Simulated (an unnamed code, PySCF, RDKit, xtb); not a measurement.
# Which structure has the formula CH2BFI+?, part 2 of 2

Given the formula CH2BFI+ (charge +1) and nothing else, which arrangement of the atoms is the most stable in the gas at 298.15 K, and what are its properties?

xtb, the unnamed code and PySCF; isolated molecules. Earlier steps stand in the parts before.

## (12) Density, orbitals and dipole (PBE0/def2-TZVPD)

File input.yaml:

```yaml
crystal:
  periodic: [false, false, false]
  atoms:
    - {symbol: C, position_ang: [-1.354365, 1.685374, 0.470637]}
    - {symbol: B, position_ang: [-2.371216, 0.728060, 1.024762]}
    - {symbol: F, position_ang: [-3.365124, 0.408117, 1.741269]}
    - {symbol: I, position_ang: [-1.057107, -0.423251, -0.369697]}
    - {symbol: H, position_ang: [-1.604397, 2.361329, -0.360254]}
    - {symbol: H, position_ang: [-0.460052, 1.961239, 1.048490]}
basis:
  gaussian:
    orbitals: def2-TZVPD
total_charge: 1
hamiltonian:
  xc: {name: PBE0}
output: {forces: true, orbitals: {seedname: orbitals}}
```

On the command line:

```
$ dft run input.yaml --threads 1 --pin off --max-ram 2610MiB --events-out events.jsonl --progress --plain --runs-dir runs
```

What it wrote (excerpt; [...] marks lines left out):

```text
Warning: RAYON_NUM_THREADS=1 ignored (pool sized by the plan → 1); use --threads N
Functional definition: PBE0
  name "PBE0"
[...]
1097 factors; their error is unknown
[...]
mean field -12553.89429789 eV, -461.3471061123 hartree, gradient 2.1e-5 eV, S^2 0.000000; 0 other end points of the search recorded, 0 dependent functions left out
[...]
reference -12553.89432881 eV, -461.3471072486 hartree; 23, 23 occupied and 168, 168 virtual orbitals, 1097 factors
Total energy: -12553.89432881 eV, -461.3471072486 hartree
Atom 0 at    -1.354365     1.685374     0.470637 Å, force     0.150210     0.011158    -0.118846 eV/Å
Atom 1 at    -2.371216     0.728060     1.024762 Å, force    -0.138809    -0.022000     0.106500 eV/Å
Atom 2 at    -3.365124     0.408117     1.741269 Å, force     0.281841     0.091369    -0.202996 eV/Å
Atom 3 at    -1.057107    -0.423251    -0.369697 Å, force    -0.066054     0.347389     0.152326 eV/Å
Atom 4 at    -1.604397     2.361329    -0.360254 Å, force     0.072712    -0.279092     0.260868 eV/Å
Atom 5 at    -0.460052     1.961239     1.048490 Å, force    -0.299899    -0.148823    -0.197852 eV/Å
Dipole moment:     0.019552     0.634983     0.164457 e Å
```

Wall time 11 s (1 thread of Arm Neoverse V1, shared host).

## (13) Frequencies after a tight-binding relaxation (GFN2-xTB)

File start.xyz:

```xyz
6
c957a
C     -1.354365     1.685374     0.470637
B     -2.371216     0.728060     1.024762
F     -3.365124     0.408117     1.741269
I     -1.057107    -0.423251    -0.369697
H     -1.604397     2.361329    -0.360254
H     -0.460052     1.961239     1.048490
```

On the command line:

```
$ xtb start.xyz --gfn 2 --ohess tight --chrg 1
```

What it wrote (excerpt; [...] marks lines left out):

```text
* xtb version 6.7.1
[...]
          :  # basis functions                  24          :
[...]
          :  # electrons                        22          :
[...]
          :  Hamiltonian                  GFN2-xTB          :
[...]
          :  net charge                          1          :
          :  unpaired electrons                  0          :
[...]
   *** convergence criteria satisfied after 16 iterations ***
[...]
   *** GEOMETRY OPTIMIZATION CONVERGED AFTER 8 ITERATIONS ***
[...]
   *** convergence criteria satisfied after 3 iterations ***
[...]
         ::                     SUMMARY                     ::
         :::::::::::::::::::::::::::::::::::::::::::::::::::::
         :: total energy             -12.458867585209 Eh    ::
         :: gradient norm              0.000089092546 Eh/a0 ::
         :: HOMO-LUMO gap              4.063159015707 eV    ::
         ::.................................................::
         :: SCC energy               -12.548243314653 Eh    ::
         :: -> isotropic ES            0.151338271963 Eh    ::
         :: -> anisotropic ES         -0.001107056368 Eh    ::
         :: -> anisotropic XC          0.000668579806 Eh    ::
         :: -> dispersion             -0.002490827953 Eh    ::
         :: repulsion energy           0.089375729444 Eh    ::
         :: add. restraining           0.000000000000 Eh    ::
         :: total charge               1.000000000000 e     ::
         :::::::::::::::::::::::::::::::::::::::::::::::::::::
[...]
        11        2.0000           -0.6723061             -18.2944 (HOMO)
        12                         -0.5229877             -14.2312 (LUMO)
[...]
     #   Z          covCN         q      C6AA      α(0)
     1   6          3.699    -0.095    22.491     6.783
     2   5          2.506     0.475    16.337     7.046
     3   9          0.731    -0.042     9.729     3.684
     4  53          1.834     0.265   353.175    32.441
     5   1          0.926     0.198     1.107     1.645
     6   1          0.926     0.198     1.107     1.645
[...]
          | TOTAL ENERGY              -12.458867585220 Eh   |
          | TOTAL ENTHALPY            -12.422143604324 Eh   |
          | TOTAL FREE ENERGY         -12.457155284224 Eh   |
          | GRADIENT NORM               0.000089046753 Eh/α |
[...]
```

## (14) Electronic excitations (TD-B3LYP/def2-SVPD)

An in-house driver calls PySCF's response routines at TD-B3LYP/def2-SVPD; it has no typed input.

What it wrote:

```text
coarse grid: 28632 points
cycle   1  E = -459.3542194826  dE = -2.886e+01  |g| = 3.200e+00  |ddm| = 1.209e+01
cycle   2  E = -453.0168302130  dE =  6.337e+00  |g| = 4.355e+00  |ddm| = 1.270e+01
cycle   3  E = -460.4777441819  dE = -7.461e+00  |g| = 1.533e+00  |ddm| = 7.498e+00
cycle   4  E = -461.2354483091  dE = -7.577e-01  |g| = 7.830e-01  |ddm| = 2.951e+00
cycle   5  E = -461.3970824464  dE = -1.616e-01  |g| = 2.290e-01  |ddm| = 1.001e+00
cycle   6  E = -461.4097736151  dE = -1.269e-02  |g| = 9.065e-02  |ddm| = 5.032e-01
cycle   7  E = -461.4120944126  dE = -2.321e-03  |g| = 2.563e-02  |ddm| = 1.664e-01
cycle   8  E = -461.4122723689  dE = -1.780e-04  |g| = 7.188e-03  |ddm| = 3.655e-02
cycle   9  E = -461.4122800561  dE = -7.687e-06  |g| = 2.134e-03  |ddm| = 6.876e-03
final grid: 58808 points
cycle  10  E = -461.4123198171  dE =  3.175e-06  |g| = 3.926e-03  |ddm| = 6.883e-03
cycle  11  E = -461.4123061608  dE =  1.366e-05  |g| = 7.809e-03  |ddm| = 1.347e-02
cycle  12  E = -461.4123242486  dE = -1.809e-05  |g| = 4.961e-04  |ddm| = 9.240e-03
cycle  13  E = -461.4123243137  dE = -6.509e-08  |g| = 7.249e-05  |ddm| = 6.340e-04
cycle  14  E = -461.4123243149  dE = -1.199e-09  |g| = 1.087e-05  |ddm| = 8.778e-05
cycle  15  E = -461.4123243149  dE = -2.922e-11  |g| = 3.468e-06  |ddm| = 2.145e-05
converged SCF energy = -461.4123243149

Static polarisability (au): isotropic 51.508, principal 38.913 48.019 67.593

Singlet excitations
state   eV       nm        f      main configurations
  1   4.1983    295.3   0.00000   H->L 0.99
  2   4.9321    251.4   0.00019   H-1->L 0.87, H->L+1 0.11
  3   5.4144    229.0   0.01244   H->L+1 0.81
  4   5.7477    215.7   0.00096   H-1->L+1 0.98
  5   6.4495    192.2   0.00195   H->L+2 0.98
  6   6.7097    184.8   0.00113   H-2->L+1 0.97
  7   6.7135    184.7   0.11503   H-2->L 0.63, H-1->L+2 0.28
  8   7.9095    156.8   0.11847   H-2->L+2 0.45, H-1->L+2 0.40

Triplet excitations (Tamm-Dancoff, eV): 3.6803 4.2451 4.7797
```

The roots found:

| excited state | energy (eV) | strength |
| --- | --- | --- |
| 1 | 4.198 | 0.0000 |
| 2 | 4.932 | 0.0002 |
| 3 | 5.414 | 0.0124 |
| 4 | 5.748 | 0.0010 |
| 5 | 6.449 | 0.0019 |
| 6 | 6.710 | 0.0011 |
| 7 | 6.713 | 0.1150 |
| 8 | 7.910 | 0.1185 |

## (15) One electron fewer at the same geometry (PBE0/def2-TZVPD)

input.yaml: that of step 12 with these lines changed.

```diff
@@ -12,5 +12,7 @@
     orbitals: def2-TZVPD
-total_charge: 1
+total_charge: 2
+magnetization:
+  spin_polarized: true
+  initial_magnetization: 1
 hamiltonian:
-  xc: {name: PBE0}
-output: {forces: true, orbitals: {seedname: orbitals}}
+  xc: pbe0
```

On the command line:

```
$ dft run input.yaml --threads 1 --pin off --max-ram 2610MiB --events-out events.jsonl --progress --plain --runs-dir runs
```

What it wrote:

```text
Warning: RAYON_NUM_THREADS=1 ignored (pool sized by the plan → 1); use --threads N
Functional definition: PBE0
  name "PBE0"
  parameter a = 0.25
  parameter kappa = 0.804
  parameter beta = 0.06672455060314922
  exchange = (1 - a)*pbe_x(kappa = kappa, mu = beta*pi^2/3) + a*exact_x
  correlation = pbe_c(beta = beta)
1097 factors; their error is unknown
mean field evaluation 1: about -12497.0627 eV, gradient 9.5e1 eV
mean field evaluation 2: about -11999.9786 eV, gradient 2.7e2 eV
mean field evaluation 4: about -12510.2706 eV, gradient 8.1e1 eV
mean field evaluation 8: about -12537.2640 eV, gradient 3.8e-1 eV
mean field evaluation 16: about -12537.4962 eV, gradient 2.9e-3 eV
mean field evaluation 32: about -12537.0528 eV, gradient 4.7e0 eV
mean field -12537.49617905 eV, -460.7444863598 hartree, gradient 1.9e-5 eV, S^2 0.755870; 2 other end points of the search recorded, 0 dependent functions left out
reference -12537.49621019 eV, -460.7444875045 hartree; 23, 22 occupied and 168, 169 virtual orbitals, 1097 factors
Total energy: -12537.49621019 eV, -460.7444875045 hartree
```

Run time: 22 s. Hardware: 1 thread of Arm Neoverse V1, shared host.

Difference from the parent: 16.40 eV.

## (16) One electron more at the same geometry (PBE0/def2-TZVPD)

input.yaml: that of step 15 with these lines changed.

```diff
@@ -10,9 +10,5 @@
 basis:
-  gaussian:
-    orbitals: def2-TZVPD
-total_charge: 2
-magnetization:
-  spin_polarized: true
-  initial_magnetization: 1
-hamiltonian:
-  xc: pbe0
+  gaussian: {orbitals: def2-TZVPD}
+magnetization: {spin_polarized: true, initial_magnetization: 1}
+hamiltonian: {xc: {name: PBE0}}
+scf: {lower_state_search: "off"}
```

On the command line:

```
$ dft run input.yaml --threads 1 --pin off --max-ram 2610MiB --events-out events.jsonl --progress --plain --runs-dir runs
```

What it wrote (excerpt; [...] marks lines left out):

```text
Warning: RAYON_NUM_THREADS=1 ignored (pool sized by the plan → 1); use --threads N
Functional definition: PBE0
  name "PBE0"
[...]
1097 factors; their error is unknown
[...]
mean field -12560.02015105 eV, -461.5722270637 hartree, gradient 4.9e-6 eV, S^2 0.755311; 0 other end points of the search recorded, 0 dependent functions left out
reference -12560.02021092 eV, -461.5722292639 hartree; 24, 23 occupied and 167, 168 virtual orbitals, 1097 factors
Total energy: -12560.02021092 eV, -461.5722292639 hartree
Checks for a lower state left out: stability, starts, cluster_reference, orbital_swaps, neighbouring_geometries, increment
```

Wall time 11 s (1 thread of Arm Neoverse V1, shared host).

Parent less the species with the added electron: 6.13 eV.

## (17) The triplet at the same geometry (PBE0/def2-TZVPD)

input.yaml: that of step 16 with these lines changed.

```diff
@@ -10,5 +10,9 @@
 basis:
-  gaussian: {orbitals: def2-TZVPD}
-magnetization: {spin_polarized: true, initial_magnetization: 1}
-hamiltonian: {xc: {name: PBE0}}
-scf: {lower_state_search: "off"}
+  gaussian:
+    orbitals: def2-TZVPD
+total_charge: 1
+magnetization:
+  spin_polarized: true
+  initial_magnetization: 2
+hamiltonian:
+  xc: pbe0
```

On the command line:

```
$ dft run input.yaml --threads 1 --pin off --max-ram 2610MiB --events-out events.jsonl --progress --plain --runs-dir runs
```

What it wrote:

```text
Warning: RAYON_NUM_THREADS=1 ignored (pool sized by the plan → 1); use --threads N
Functional definition: PBE0
  name "PBE0"
  parameter a = 0.25
  parameter kappa = 0.804
  parameter beta = 0.06672455060314922
  exchange = (1 - a)*pbe_x(kappa = kappa, mu = beta*pi^2/3) + a*exact_x
  correlation = pbe_c(beta = beta)
1097 factors; their error is unknown
mean field evaluation 1: about -12529.7987 eV, gradient 6.8e1 eV
mean field evaluation 2: about -12465.3591 eV, gradient 1.2e2 eV
mean field evaluation 4: about -12549.6200 eV, gradient 8.4e0 eV
mean field evaluation 8: about -12549.8653 eV, gradient 2.3e-1 eV
mean field evaluation 16: about -12550.1047 eV, gradient 4.4e-3 eV
mean field evaluation 32: about -12550.0857 eV, gradient 1.5e0 eV
mean field -12550.10465365 eV, -461.2078392552 hartree, gradient 1.9e-5 eV, S^2 2.007798; 6 other end points of the search recorded, 0 dependent functions left out
reference -12550.10469713 eV, -461.2078408532 hartree; 24, 22 occupied and 167, 169 virtual orbitals, 1097 factors
Total energy: -12550.10469713 eV, -461.2078408532 hartree
```

Run time: 30 s. Hardware: 1 thread of Arm Neoverse V1, shared host; peak memory 0.49 GiB.

It lies 3.79 eV above the singlet.

## (18) Stability of the closed-shell solution (PBE0/def2-SVP)

File run.py:

```python
from pyscf import gto, dft

system = gto.Mole()
system.atom = '''
C     -1.354365     1.685374     0.470637
B     -2.371216     0.728060     1.024762
F     -3.365124     0.408117     1.741269
I     -1.057107    -0.423251    -0.369697
H     -1.604397     2.361329    -0.360254
H     -0.460052     1.961239     1.048490
'''
system.spin = 0
system.max_memory = 1860
system.ecp = {'I': 'def2-svp'}
system.verbose = 3
system.basis = 'def2-svp'
system.charge = 1
system.build()

mf = dft.RKS(system, xc='pbe0')
mf = mf.density_fit(auxbasis='def2-universal-jkfit')
mf.grids.level = 3
mf.max_cycle = 100
mf.kernel()
if not mf.converged:
    mf = mf.newton().run(mf.mo_coeff, mf.mo_occ)

etot = mf.e_tot
print('E = %.10f Eh' % etot)
mo_i, mo_e, stable_i, stable_e = mf.stability(internal=True, external=True, return_status=True)
print('stable: internal', stable_i, 'external', stable_e)
```

On the command line:

```
$ OMP_NUM_THREADS=1 python run.py
```

What it wrote:

```text
converged SCF energy = -461.14260547074
E = -461.1426054707 Eh
<class 'pyscf.df.df_jk.DFRKS'> wavefunction is stable in the internal stability analysis
<class 'pyscf.df.df_jk.DFRKS'> wavefunction is stable in the real -> complex stability analysis
<class 'pyscf.df.df_jk.DFRKS'> wavefunction is stable in the RHF/RKS -> UHF/UKS stability analysis
stable: internal True external True
```

## (19) What came out

What follows sums up all 2 parts.

```
                                                     quantity                                                                    value
                                       lowest structure found                                          [F][B]1[CH2][I]1 ‡, singlet, Cs
                                                next finalist                             FB[CH+]I, singlet, 26.8 kcal/mol higher in G
                    share at equilibrium, among the finalists                                                                  100.0 %
                                                       funnel  15 starts, 11 minima at GFN2-xTB, 7 screening runs, 3 relaxed, 3 ranked
harmonic wavenumbers, lowest and highest (r2SCAN-D4/def2-SVP)                                                        222 and 3215 cm⁻¹
                          rotational constants, same geometry                                            0.3467, 0.07776, 0.06435 cm⁻¹
                                HOMO energy (PBE0/def2-TZVPD)                                                                -14.06 eV
                                LUMO energy (PBE0/def2-TZVPD)                                                                 -8.15 eV
                              HOMO–LUMO gap (PBE0/def2-TZVPD)                                                                  5.91 eV
                       lowest excitation (TD-B3LYP/def2-SVPD)                                                      4.20 eV (f = 0.000)
          lowest triplet excitation, same level, Tamm-Dancoff                                                                  3.68 eV
                                   vertical ionisation energy                                                                 16.40 eV
               vertical recombination energy (electron added)                                                                  6.13 eV
                                vertical triplet less singlet                                                                 +3.79 eV
```

**Reading.** The lowest structure found is `[F][B]1[CH2][I]1` ‡. The margin of 26.8 kcal/mol over the next finalist is beyond the usual error of the last level; it says nothing of structures that weren't ranked. GFN2-xTB, HF/STO-3G, r2SCAN-D4/def2-SVP, r2SCAN-D4/def2-SVP, relaxed, HF/def2-TZVP and MP2/def2-TZVP already put its bonding pattern lowest among the structures in one piece. A large T1 diagnostic among the finalists warns that one reference determinant may not suffice. It concerns: the finalist FB[CH+]I (singlet). Spin-orbit coupling, which matters for elements this heavy, is left out. The search is not exhaustive (a finite list of starts, one conformer a finalist), so a lower isomer can't be ruled out. Patterns outside the rules of the enumeration were met only by chance.

‡ marks the bonded skeleton alone, with all bonds drawn single: no Lewis structure was assigned that passes a check against the bond lengths.
